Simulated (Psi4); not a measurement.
# Li2H2S2 ((LiSH)2 ring) at wB97X/def2-TZVP

What is the vertical singlet–triplet gap of Li2H2S2 ((LiSH)2 ring) at wB97X/def2-TZVP? 

Program for the calculation: Psi4 1.11.

1 further run of the same task is left out (set aside as unsound or not needed).

### 1 The system as given

Li2H2S2: 6 atoms, total charge 0, spin state singlet. The shape comes from GFN2-xTB, which is rough for such elements, and wasn't checked as a minimum.

Bond lengths: Li1–S2 2.329 Å, S2–Li3 2.329 Å, Li1–S4 2.329 Å, Li3–S4 2.328 Å, S2–H5 1.316 Å, S4–H6 1.316 Å. Angles: Li1–S2–Li3 74.6°, S2–Li1–S4 103.2°, S2–Li3–S4 103.2°, Li1–S4–Li3 74.6°, Li1–S2–H5 116.8°, Li3–S2–H5 116.7°, Li1–S4–H6 116.8°, Li3–S4–H6 116.8°.

### 2 The energy at wB97X/def2-TZVP

Input file run.py:

```python
import psi4

psi4.set_memory(1600000000)
psi4.set_num_threads(1)
psi4.core.set_output_file('output.dat', False)

geom = psi4.geometry("""
Li     1.22448584    -1.40355628    -1.91852555
S      3.13174862     0.45665232     1.58425190
Li    -1.18869442     1.08725393     2.13144099
S     -2.98828061    -1.76279322    -0.69689320
H      4.51453681     2.48200409     1.16650904
H     -4.69377734    -0.85956083    -2.26678318
units bohr
symmetry c1
""")

psi4.set_options({
    'basis': 'def2-TZVP',
    'reference': 'rks',
    'puream': True,
    'e_convergence': 1e-09,
    'd_convergence': 1e-08,
    'scf_type': 'pk',
    'dft_radial_points': 99,
    'dft_spherical_points': 590,
})

e, wfn = psi4.energy('WB97X', molecule=geom, return_wfn=True)
psi4.oeprop(wfn, 'MAYER_INDICES', 'DIPOLE', 'QUADRUPOLE', title='WB97X')
print(f'WB97X energy: {e:.10f} Eh')
for k, v in sorted(psi4.core.scalar_variables().items()):
    print(f'{k:45s} {v:18.10f}')
```

The run is started by

```
$ python run.py
```

output.dat:

```text
[...]
  Running in c1 symmetry.
[...]
  Nuclear repulsion =  101.033650501553538
[...]
  Multiplicity = 1
[...]
  Nalpha       = 20
  Nbeta        = 20
[...]
    Number of basis functions: 114
[...]
   @RKS iter   1:  -812.63315969166968   -5.50348e-01   5.64243e-03 DIIS/ADIIS
[...]
   @RKS iter  11:  -812.79234492089643   -5.34328e-12   3.17236e-09 DIIS
[...]
    Orbital Energies [Eh]
    ---------------------
    Doubly Occupied:
       1A    -88.772936     2A    -88.772934     3A     -7.964697
       4A     -7.964696     5A     -5.926284     6A     -5.926281
       7A     -5.920362     8A     -5.920358     9A     -5.919821
      10A     -5.919819    11A     -2.100965    12A     -2.100624
      13A     -0.794545    14A     -0.789352    15A     -0.487207
      16A     -0.460678    17A     -0.349846    18A     -0.341532
      19A     -0.340115    20A     -0.319296
[...]
  @RKS Final Energy:  -812.79234492089643
   => Energetics <=
    Nuclear Repulsion Energy =            101.0336505015535380
    One-Electron Energy =               -1324.9045464536588952
    Two-Electron Energy =                 453.1623880996783669
    DFT Exchange-Correlation Energy =     -42.0838370684692293
    Empirical Dispersion Energy =           0.0000000000000000
    VV10 Nonlocal Energy =                  0.0000000000000000
    Total Energy =                       -812.7923449208964257
[...]
 Multipole Moments:
 ------------------------------------------------------------------------------------
     Multipole            Electronic (a.u.)      Nuclear  (a.u.)        Total (a.u.)
 ------------------------------------------------------------------------------------
 L = 1.  Multiply by 2.5417464519 to convert [e a0] to [Debye]
 Dipole X            :          0.0035986           -0.1053364           -0.1017378
 Dipole Y            :         -0.0178731            0.9494870            0.9316139
 Dipole Z            :          0.0089543           -0.6430762           -0.6341219
 Magnitude           :                                                    1.1315324
 L = 2.  Multiply by 1.3450342976 to convert [e a0^2] to [Debye ang]
 Quadrupole XX       :       -381.9115389          350.8290601          -31.0824788
 Quadrupole XY       :       -119.2035085          114.4938035           -4.7097051
[...]
```

On the terminal:

```text
WB97X energy: -812.7923449209 Eh
CURRENT ENERGY                                   -812.7923449209
CURRENT REFERENCE ENERGY                         -812.7923449209
DD SOLVATION ENERGY                                 0.0000000000
DFT FUNCTIONAL TOTAL ENERGY                      -812.7923449209
DFT TOTAL ENERGY                                 -812.7923449209
DFT VV10 ENERGY                                     0.0000000000
DFT XC ENERGY                                     -42.0838370685
GRID ELECTRONS ALPHA                               19.9999997551
GRID ELECTRONS BETA                                19.9999997551
GRID ELECTRONS TOTAL                               39.9999995101
NUCLEAR REPULSION ENERGY                          101.0336505016
ONE-ELECTRON ENERGY                             -1324.9045464537
PCM POLARIZATION ENERGY                             0.0000000000
PE ENERGY                                           0.0000000000
SCF ITERATION ENERGY                             -812.7923449209
SCF ITERATIONS                                     11.0000000000
SCF TOTAL ENERGY                                 -812.7923449209
TWO-ELECTRON ENERGY                               453.1623880997
XC GRID RADIAL POINTS                              99.0000000000
XC GRID SPHERICAL POINTS                          590.0000000000
XC GRID TOTAL POINTS                           334166.0000000000
```

It took 14 s on 1 thread of Intel Xeon 6975P-C (Granite Rapids), shared host; peak memory 0.81 GiB.

### 3 The triplet: energy and forces at U-wB97X/def2-TZVP

Input file job.json:

```json
{
 "schema_name": "qcschema_input",
 "schema_version": 1,
 "molecule": {
  "schema_name": "qcschema_molecule",
  "schema_version": 2,
  "symbols": ["Li", "S", "Li", "S", "H", "H"],
  "geometry": [1.22448584, -1.40355628, -1.91852555, 3.13174862, 0.45665232, 1.5842519, -1.18869442, 1.08725393, 2.13144099, -2.98828061, -1.76279322, -0.6968932, 4.51453681, 2.48200409, 1.16650904, -4.69377734, -0.85956083, -2.26678318],
  "molecular_charge": 0,
  "molecular_multiplicity": 3,
  "fix_symmetry": "c1",
  "fix_com": true,
  "fix_orientation": true
 },
 "driver": "gradient",
 "model": {
  "method": "wb97x",
  "basis": "def2-TZVP"
 },
 "keywords": {
  "reference": "uks",
  "puream": true,
  "e_convergence": 1e-09,
  "d_convergence": 1e-08,
  "scf_type": "pk",
  "dft_radial_points": 99,
  "dft_spherical_points": 590,
  "maxiter": 200,
  "scf_properties": ["QUADRUPOLE", "MULLIKEN_CHARGES", "MAYER_INDICES"]
 }
}
```

The run is started by

```
$ psi4 --qcschema job.json -n 1 --memory 1600MB
```

stdout (excerpt; [...] marks lines left out):

```text
[...]
  Running in c1 symmetry.
[...]
  Nuclear repulsion =  101.033650501553538
[...]
  Multiplicity = 3
[...]
  Nalpha       = 21
  Nbeta        = 19
[...]
    Number of basis functions: 114
[...]
   @UKS iter   1:  -812.46447819906018   -3.81667e-01   4.77480e-03 DIIS/ADIIS
[...]
   @UKS iter  33:  -812.59628996573315   -1.54614e-11   8.32930e-09 DIIS
[...]
   @S^2 Observed:                2.014186139E+00
[...]
  @UKS Final Energy:  -812.59628996573315
   => Energetics <=
    Nuclear Repulsion Energy =            101.0336505015535380
    One-Electron Energy =               -1321.7657939123437245
    Two-Electron Energy =                 450.1110957710923799
    DFT Exchange-Correlation Energy =     -41.9752423260352288
    Empirical Dispersion Energy =           0.0000000000000000
    VV10 Nonlocal Energy =                  0.0000000000000000
    Total Energy =                       -812.5962899657331491
[...]
 Multipole Moments:
[...]
  Mulliken Charges: (a.u.)
   Center  Symbol    Alpha    Beta     Spin     Total
       1    LI     1.60265  1.12244  0.48020  0.27491
       2     S     8.51894  7.97369  0.54524 -0.49263
       3    LI     1.60180  1.12262  0.47918  0.27559
       4     S     8.51915  7.97255  0.54661 -0.49170
       5     H     0.37877  0.40437 -0.02560  0.21686
       6     H     0.37870  0.40433 -0.02564  0.21697
   Total alpha = 21.00000, Total beta = 19.00000, Total charge = -0.00000
  Mayer Bond Indices:
[...]
  -Total Gradient:
     Atom            X                  Y                   Z
    ------   -----------------  -----------------  -----------------
       1       -0.006599132171     0.002461536177     0.015255541205
       2        0.007373120697     0.016669201668    -0.005869109366
       3        0.007626538062    -0.012217414922    -0.008648029657
       4       -0.010263544784     0.010266286560    -0.012425911100
       5       -0.001868463097    -0.009601518180     0.004797717783
       6        0.003728237221    -0.007553144901     0.006871627256
[...]
```

The result, in JSON:

```text
{
 "driver": "gradient",
 "model": {
  "method": "wb97x",
  "basis": "def2-TZVP"
 },
 "success": true,
 "return_result": [-0.00659913217147115, 0.0024615361766590614, 0.015255541205055562, 0.007373120697352159, 0.016669201668114322, -0.005869109366442533, 0.007626538062134938, -0.012217414922410345, -0.008648029656919175, -0.010263544784011744, 0.0102662865595975, -0.012425911100123754, -0.001868463097242784, -0.009601518179862462, 0.004797717782596429, 0.003728237220714095, -0.007553144900898985, 0.006871627256457263],
 "properties": {
  "calcinfo_nbasis": 114,
  "calcinfo_nmo": 114,
  "calcinfo_nalpha": 21,
  "calcinfo_nbeta": 19,
  "calcinfo_natom": 6,
  "nuclear_repulsion_energy": 101.03365050155354,
  "return_energy": -812.5962899657331,
  "return_gradient": [-0.00659913217147115, 0.0024615361766590614, 0.015255541205055562, 0.007373120697352159, 0.016669201668114322, -0.005869109366442533, 0.007626538062134938, -0.012217414922410345, -0.008648029656919175, -0.010263544784011744, 0.0102662865595975, -0.012425911100123754, -0.001868463097242784, -0.009601518179862462, 0.004797717782596429, 0.003728237220714095, -0.007553144900898985, 0.006871627256457263],
  "scf_one_electron_energy": -1321.7657939123437,
  "scf_two_electron_energy": 450.1110957710924,
  "scf_xc_energy": -41.97524232603523,
  "scf_dipole_moment": [0.05705916121928922, -0.559235383164534, 0.3831787310786954],
  "scf_total_energy": -812.5962899657331,
  "scf_total_gradient": [-0.00659913217147115, 0.0024615361766590614, 0.015255541205055562, 0.007373120697352159, 0.016669201668114322, -0.005869109366442533, 0.007626538062134938, -0.012217414922410345, -0.008648029656919175, -0.010263544784011744, 0.0102662865595975, -0.012425911100123754, -0.001868463097242784, -0.009601518179862462, 0.004797717782596429, 0.003728237220714095, -0.007553144900898985, 0.006871627256457263],
  "scf_iterations": 33
 }
}
```

Wall time 56 s (1 thread of Intel Xeon 6975P-C (Granite Rapids), shared host); peak memory 0.82 GiB.

### 4 Results

Level: wB97X/def2-TZVP.

| quantity | value |
| --- | --- |
| singlet: total energy | -812.79234 Eh |
| singlet: dipole moment | 2.88 D |
| singlet: HOMO energy | -8.69 eV |
| singlet: LUMO energy | 0.71 eV |
| singlet: HOMO–LUMO gap | 9.40 eV |
| triplet: total energy | -812.59629 Eh |
| triplet: dipole moment | 1.73 D |
| triplet: HOMO energy (highest over α and β) | -3.48 eV |
| triplet: ⟨S²⟩ | 2.014 |
| triplet: largest force on an atom | 0.985 eV/Å |
| vertical energy of the triplet above the singlet | 5.335 eV |

In words: At this shape the triplet lies 5.33 eV (123 kcal/mol) above the singlet. Mulliken charges (triplet) run from -0.49 on S2 to +0.28 on Li3; they depend strongly on the basis.
